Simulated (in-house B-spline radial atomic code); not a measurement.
# Fl¹⁴⁺: a test of the first knot

Aim: see how the result and the number of iterations for Fl¹⁴⁺ depend on the first knot.

Program: in-house B-spline radial atomic code version 1. Level of theory: scalar-relativistic (spin-free one-electron X2C) RPBE, spin-polarised, spherical fractional occupations, Fermi nucleus, basis-set limit. These are calculated values, not measurements, unless marked.

## Step 1: Starting point

| Property | Result |
| --- | --- |
| element | flerovium (Z = 114) |
| charge | +14 |
| electrons | 100 |
| configuration | [Rn] 5f14 |
| Hamiltonian | scalar-relativistic (X2C) |
| nucleus | Fermi, rms radius 6.104 fm |

The outer shells:

[Rn] 5f14
```
[Rn] core
5f [↑↓][↑↓][↑↓][↑↓][↑↓][↑↓][↑↓]
```

Where spins are not typed, each open shell is filled with up spins first.

A run counts as converged when the orbital gradient is under the tolerance times 114 hartree (or under the basis's noise floor) and the energy moved by less than 1e-8 hartree times the root of its size. Energy differences under 1e-04 hartree are noise.

The run's settings:

```ini
Z = 114
electrons = 100.0
configuration = [Rn] 5f14
hamiltonian = x2c
method = rpbe,pbe
spin_polarised = True
nucleus = fermi
rms_radius = 6.103572572549927
mass_number = 290
atomic_mass = 290.191875
speed_of_light = 137.035999084
knot_spacing = 0.22
spline_order = 8
gauss_points = 12
box_radius = 4.08
max_iterations = 70
damping = 0.5
damped_steps = 3
diis_vectors = 10
tolerance = 1e-08
start = Thomas-Fermi
```

From the earlier run of the reference: total energy -49314.711105 hartree. Levels, eight at most:

| orbital | occupation | energy (eV) | <r> (bohr) |
| --- | --- | --- | --- |
| 5d down | 5 | -539.51 | 0.5700 |
| 5d up | 5 | -539.51 | 0.5700 |
| 6s down | 1 | -385.79 | 0.8619 |
| 6s up | 1 | -385.79 | 0.8619 |
| 5f down | 7 | -327.19 | 0.6585 |
| 5f up | 7 | -327.19 | 0.6585 |
| 6p down | 3 | -296.90 | 1.020 |
| 6p up | 3 | -296.90 | 1.020 |

## Step 2: First knot 8.77e-07

Changes to the settings of step 1:

```diff
@@ -15,2 +15,3 @@
 box_radius = 4.08
+first_knot = 8.77e-07
 max_iterations = 70
```

On the command line:

```console
python run_scf.py task.json out
```

task.json lists these runs, among others, and the program works through them in turn.

Main fields of the result record, rounded:

```text
{
  "status": "converged",
  "scf [iteration, energy, orbital gradient]": [
    [1, -49232.2015454, 3.49],
    [2, -49286.5531735, 1.49],
    [3, -49313.3033137, 0.361],
    [4, -49314.6053326, 0.103],
    [5, -49314.6963535, 0.0351],
    [6, -49314.7089622, 0.011],
    [7, -49314.7111143, 0.000642],
    [8, -49314.7111172, 2.86e-05],
    [9, -49314.7111172, 1.56e-06]
  ],
  "energy [hartree]": {"total": -49314.7111172, "kinetic": 71905.3741402, "nuclear": -137172.244864, "coulomb": 16693.6543255, "xc": -741.494719089},
  "orbitals [hartree, bohr; up spins, the down spins are equal]": [
    ["name", "occ", "eps", "<r>"],
    ["1s up", 1.0, -7376.4903, 0.0084026],
    ["2s up", 1.0, -1520.7327, 0.03849],
    ["2p up", 3.0, -1150.799, 0.039294],
    ["3s up", 1.0, -415.85814, 0.10323],
    ["3p up", 3.0, -317.20298, 0.11248],
    ["3d up", 5.0, -251.36384, 0.10575],
    ["4s up", 1.0, -126.06753, 0.2218],
    ["4p up", 3.0, -93.992611, 0.24833],
    ["4d up", 5.0, -69.383963, 0.25933],
    ["5s up", 1.0, -39.583404, 0.43733],
    ["5p up", 3.0, -28.77037, 0.50327],
    ["4f up", 7.0, -48.199836, 0.24599],
    ["5d up", 5.0, -19.826586, 0.57001],
    ["6s up", 1.0, -14.177428, 0.86187],
    ["6p up", 3.0, -10.910825, 1.0205],
    ["5f up", 7.0, -12.024127, 0.65849]
  ],
  "sum_r [bohr^k]": {"-1": 1316.194, "1": 36.89887, "2": 23.91111},
  "energy_minus_base [hartree]": -1.25344741e-05
}
```

Wall time 0.38 s (1 thread, shared host).

energy_minus_base is the energy less that of the reference run.

## Step 3: First knot 8.77e-06

Changes to the settings of step 2:

```diff
@@ -15,3 +15,3 @@
 box_radius = 4.08
-first_knot = 8.77e-07
+first_knot = 8.77e-06
 max_iterations = 70
```

From the record:

```text
{
  "status": "converged",
  "scf [iteration, energy, orbital gradient]": [
    [1, -49232.1968994, 3.37],
    [2, -49286.5517771, 1.51],
    [3, -49313.3031703, 0.364],
    [4, -49314.6053211, 0.11],
    [5, -49314.6963366, 0.0353],
    [6, -49314.708948, 0.0121],
    [7, -49314.7111002, 0.000638],
    [8, -49314.7111032, 3.14e-05],
    [9, -49314.7111032, 1.52e-06],
    [10, -49314.7111032, 1.66e-08]
  ],
  "energy [hartree]": {"total": -49314.7111032, "kinetic": 71905.3743088, "nuclear": -137172.245808, "coulomb": 16693.6551172, "xc": -741.494721589},
  "orbitals [hartree, bohr; up spins, the down spins are equal]": [
    ["name", "occ", "eps", "<r>"],
    ["1s up", 1.0, -7376.4903, 0.0084026],
    ["2s up", 1.0, -1520.7327, 0.03849],
    ["2p up", 3.0, -1150.799, 0.039294],
    ["3s up", 1.0, -415.85813, 0.10323],
    ["3p up", 3.0, -317.20297, 0.11248],
    ["3d up", 5.0, -251.36383, 0.10575],
    ["4s up", 1.0, -126.06752, 0.2218],
    ["4p up", 3.0, -93.992604, 0.24833],
    ["4d up", 5.0, -69.383956, 0.25933],
    ["5s up", 1.0, -39.583392, 0.43733],
    ["5p up", 3.0, -28.770358, 0.50327],
    ["4f up", 7.0, -48.199829, 0.24599],
    ["5d up", 5.0, -19.826576, 0.57001],
    ["6s up", 1.0, -14.177421, 0.86187],
    ["6p up", 3.0, -10.910816, 1.0205],
    ["5f up", 7.0, -12.024118, 0.65849]
  ],
  "sum_r [bohr^k]": {"-1": 1316.194, "1": 36.89886, "2": 23.91108},
  "energy_minus_base [hartree]": 1.51994755e-06
}
```

Run time: 0.3 s. Hardware: 1 thread, shared host.

## Step 4: First knot 8.77e-05

Changes to the settings of step 3:

```diff
@@ -15,3 +15,3 @@
 box_radius = 4.08
-first_knot = 8.77e-06
+first_knot = 8.77e-05
 max_iterations = 70
```

From the record:

```text
{
  "status": "converged",
  "scf [iteration, energy, orbital gradient]": [
    [1, -49232.2011187, 3.49],
    [2, -49286.5530195, 1.49],
    [3, -49313.303302, 0.352],
    [4, -49314.6053203, 0.104],
    [5, -49314.6963419, 0.0357],
    [6, -49314.7089508, 0.0112],
    [7, -49314.711103, 0.000636],
    [8, -49314.7111059, 2.88e-05],
    [9, -49314.7111059, 1.55e-06],
    [10, -49314.7111059, 1.32e-08]
  ],
  "energy [hartree]": {"total": -49314.7111059, "kinetic": 71905.3745107, "nuclear": -137172.245763, "coulomb": 16693.6548742, "xc": -741.494728039},
  "orbitals [hartree, bohr; up spins, the down spins are equal]": [
    ["name", "occ", "eps", "<r>"],
    ["1s up", 1.0, -7376.4903, 0.0084026],
    ["2s up", 1.0, -1520.7327, 0.03849],
    ["2p up", 3.0, -1150.799, 0.039294],
    ["3s up", 1.0, -415.85813, 0.10323],
    ["3p up", 3.0, -317.20297, 0.11248],
    ["3d up", 5.0, -251.36383, 0.10575],
    ["4s up", 1.0, -126.06752, 0.2218],
    ["4p up", 3.0, -93.992605, 0.24833],
    ["4d up", 5.0, -69.383956, 0.25933],
    ["5s up", 1.0, -39.5834, 0.43733],
    ["5p up", 3.0, -28.770366, 0.50327],
    ["4f up", 7.0, -48.19983, 0.24599],
    ["5d up", 5.0, -19.826582, 0.57001],
    ["6s up", 1.0, -14.177426, 0.86187],
    ["6p up", 3.0, -10.910823, 1.0205],
    ["5f up", 7.0, -12.024124, 0.65849]
  ],
  "sum_r [bohr^k]": {"-1": 1316.194, "1": 36.89886, "2": 23.9111},
  "energy_minus_base [hartree]": -1.22178608e-06
}
```

Run time: 0.24 s. Hardware: 1 thread, shared host.

## Step 5: First knot 0.000877

Changes to the settings of step 4:

```diff
@@ -15,3 +15,3 @@
 box_radius = 4.08
-first_knot = 8.77e-05
+first_knot = 0.000877
 max_iterations = 70
```

From the record:

```text
{
  "status": "converged",
  "scf [iteration, energy, orbital gradient]": [
    [1, -49253.642811, 3.38],
    [2, -49308.0196772, 1.51],
    [3, -49334.7609732, 0.37],
    [4, -49336.0630037, 0.109],
    [5, -49336.1540535, 0.0347],
    [6, -49336.1666655, 0.012],
    [7, -49336.1688171, 0.000644],
    [8, -49336.16882, 3.14e-05],
    [9, -49336.16882, 1.5e-06],
    [10, -49336.16882, 1.63e-08]
  ],
  "energy [hartree]": {"total": -49336.16882, "kinetic": 72186.6159249, "nuclear": -137475.930527, "coulomb": 16695.3447559, "xc": -742.198973681},
  "orbitals [hartree, bohr; up spins, the down spins are equal]": [
    ["name", "occ", "eps", "<r>"],
    ["1s up", 1.0, -7384.3858, 0.0083889],
    ["2s up", 1.0, -1522.4686, 0.03845],
    ["2p up", 3.0, -1150.7601, 0.039295],
    ["3s up", 1.0, -416.28621, 0.10316],
    ["3p up", 3.0, -317.19059, 0.11248],
    ["3d up", 5.0, -251.35245, 0.10576],
    ["4s up", 1.0, -126.19232, 0.22166],
    ["4p up", 3.0, -93.98821, 0.24833],
    ["4d up", 5.0, -69.38009, 0.25934],
    ["5s up", 1.0, -39.621045, 0.43709],
    ["5p up", 3.0, -28.768831, 0.50329],
    ["4f up", 7.0, -48.196742, 0.246],
    ["5d up", 5.0, -19.825356, 0.57002],
    ["6s up", 1.0, -14.187459, 0.86138],
    ["6p up", 3.0, -10.910361, 1.0205],
    ["5f up", 7.0, -12.023311, 0.65852]
  ],
  "sum_r [bohr^k]": {"-1": 1320.133, "1": 36.8979, "2": 23.91002},
  "energy_minus_base [hartree]": -21.4577153
}
```

It took 0.19 s on 1 thread, shared host.

## Step 6: First knot 0.00263

Changes to the settings of step 5:

```diff
@@ -15,3 +15,3 @@
 box_radius = 4.08
-first_knot = 0.000877
+first_knot = 0.00263
 max_iterations = 70
```

From the record:

```text
{
  "status": "converged",
  "scf [iteration, energy, orbital gradient]": [
    [1, -49224.381079, 3.38],
    [2, -49278.7321656, 1.51],
    [3, -49305.4897067, 0.37],
    [4, -49306.79212, 0.109],
    [5, -49306.8831398, 0.0347],
    [6, -49306.895753, 0.012],
    [7, -49306.8979061, 0.000644],
    [8, -49306.897909, 3.14e-05],
    [9, -49306.897909, 1.5e-06],
    [10, -49306.897909, 1.63e-08]
  ],
  "energy [hartree]": {"total": -49306.897909, "kinetic": 71775.2442348, "nuclear": -137034.0601, "coulomb": 16693.0177927, "xc": -741.0998368},
  "orbitals [hartree, bohr; up spins, the down spins are equal]": [
    ["name", "occ", "eps", "<r>"],
    ["1s up", 1.0, -7373.6321, 0.0084075],
    ["2s up", 1.0, -1520.1236, 0.038504],
    ["2p up", 3.0, -1150.7994, 0.039295],
    ["3s up", 1.0, -415.70894, 0.10326],
    ["3p up", 3.0, -317.20333, 0.11248],
    ["3d up", 5.0, -251.36829, 0.10575],
    ["4s up", 1.0, -126.02414, 0.22185],
    ["4p up", 3.0, -93.992972, 0.24833],
    ["4d up", 5.0, -69.385475, 0.25933],
    ["5s up", 1.0, -39.570328, 0.43742],
    ["5p up", 3.0, -28.770563, 0.50327],
    ["4f up", 7.0, -48.201045, 0.24599],
    ["5d up", 5.0, -19.82706, 0.57],
    ["6s up", 1.0, -14.173948, 0.86204],
    ["6p up", 3.0, -10.910899, 1.0205],
    ["5f up", 7.0, -12.024442, 0.65848]
  ],
  "sum_r [bohr^k]": {"-1": 1312.675, "1": 36.89925, "2": 23.91154},
  "energy_minus_base [hartree]": 7.81319567
}
```

It took 0.17 s on 1 thread, shared host.

## Step 7: First knot 0.00877

Changes to the settings of step 6:

```diff
@@ -15,3 +15,3 @@
 box_radius = 4.08
-first_knot = 0.00263
+first_knot = 0.00877
 max_iterations = 70
```

From the record:

```text
{
  "status": "converged",
  "scf [iteration, energy, orbital gradient]": [
    [1, -49182.8560848, 3.64],
    [2, -49237.167621, 1.48],
    [3, -49263.9481056, 0.341],
    [4, -49265.2513333, 0.103],
    [5, -49265.3423657, 0.0361],
    [6, -49265.3549826, 0.0114],
    [7, -49265.3571406, 0.000632],
    [8, -49265.3571436, 2.9e-05],
    [9, -49265.3571436, 1.54e-06],
    [10, -49265.3571436, 1.39e-08]
  ],
  "energy [hartree]": {"total": -49265.3571436, "kinetic": 70505.3555109, "nuclear": -135722.43639, "coulomb": 16689.6398808, "xc": -737.91614501},
  "orbitals [hartree, bohr; up spins, the down spins are equal]": [
    ["name", "occ", "eps", "<r>"],
    ["1s up", 1.0, -7358.3431, 0.0084357],
    ["2s up", 1.0, -1517.2199, 0.03857],
    ["2p up", 3.0, -1150.7411, 0.039299],
    ["3s up", 1.0, -415.01681, 0.10338],
    ["3p up", 3.0, -317.18717, 0.11248],
    ["3d up", 5.0, -251.39107, 0.10575],
    ["4s up", 1.0, -125.82452, 0.22206],
    ["4p up", 3.0, -93.989416, 0.24834],
    ["4d up", 5.0, -69.393252, 0.25932],
    ["5s up", 1.0, -39.510437, 0.43782],
    ["5p up", 3.0, -28.770031, 0.50329],
    ["4f up", 7.0, -48.207266, 0.24598],
    ["5d up", 5.0, -19.829557, 0.56996],
    ["6s up", 1.0, -14.158079, 0.86281],
    ["6p up", 3.0, -10.910943, 1.0205],
    ["5f up", 7.0, -12.026116, 0.65842]
  ],
  "sum_r [bohr^k]": {"-1": 1286.276, "1": 36.90129, "2": 23.91402},
  "energy_minus_base [hartree]": 49.3539611
}
```

Run time: 0.16 s. Hardware: 1 thread, shared host.

## Step 8: First knot 0.0263

Changes to the settings of step 7:

```diff
@@ -15,3 +15,3 @@
 box_radius = 4.08
-first_knot = 0.00877
+first_knot = 0.0263
 max_iterations = 70
```

From the record:

```text
{
  "status": "converged",
  "scf [iteration, energy, orbital gradient]": [
    [1, -48542.9298742, 5.88],
    [2, -48596.9493785, 1.47],
    [3, -48624.1385197, 0.334],
    [4, -48625.4538306, 0.104],
    [5, -48625.5444357, 0.0362],
    [6, -48625.5571257, 0.0116],
    [7, -48625.5593226, 0.000608],
    [8, -48625.5593253, 3.02e-05],
    [9, -48625.5593253, 1.5e-06],
    [10, -48625.5593253, 1.39e-08]
  ],
  "energy [hartree]": {"total": -48625.5593253, "kinetic": 63715.8258908, "nuclear": -128261.038796, "coulomb": 16638.6531103, "xc": -718.99953019},
  "orbitals [hartree, bohr; up spins, the down spins are equal]": [
    ["name", "occ", "eps", "<r>"],
    ["1s up", 1.0, -7121.5507, 0.0089055],
    ["2s up", 1.0, -1470.834, 0.039661],
    ["2p up", 3.0, -1150.5699, 0.039339],
    ["3s up", 1.0, -403.82952, 0.10539],
    ["3p up", 3.0, -317.16023, 0.11254],
    ["3d up", 5.0, -251.73617, 0.10568],
    ["4s up", 1.0, -122.58549, 0.22565],
    ["4p up", 3.0, -94.001893, 0.2484],
    ["4d up", 5.0, -69.511032, 0.25913],
    ["5s up", 1.0, -38.537041, 0.44439],
    ["5p up", 3.0, -28.781315, 0.50331],
    ["4f up", 7.0, -48.301445, 0.24579],
    ["5d up", 5.0, -19.86722, 0.56943],
    ["6s up", 1.0, -13.900042, 0.87561],
    ["6p up", 3.0, -10.916331, 1.0203],
    ["5f up", 7.0, -12.051303, 0.65759]
  ],
  "sum_r [bohr^k]": {"-1": 1184.32, "1": 36.93195, "2": 23.95042},
  "energy_minus_base [hartree]": 689.151779
}
```

Wall time 0.14 s (1 thread, shared host).

## Step 9: What each setting did

| run | outcome | iterations | energy less the reference (hartree) |
| --- | --- | --- | --- |
| reference | converged | 10 | 0 |
| first knot 8.77e-07 | converged | 9 | below noise |
| first knot 8.77e-06 | converged | 10 | below noise |
| first knot 8.77e-05 | converged | 10 | below noise |
| first knot 0.000877 | converged | 10 | -21.5 |
| first knot 0.00263 | converged | 10 | +7.81 |
| first knot 0.00877 | converged | 10 | +49.4 |
| first knot 0.0263 | converged | 10 | +689 |

What this shows: Of 7 changed inputs, 3 gave the reference energy within 1e-04 hartree and 4 converged to another value. The worst converged miss is +689 hartree (first knot 0.0263): the first knot lies too far out to describe the region near the nucleus.
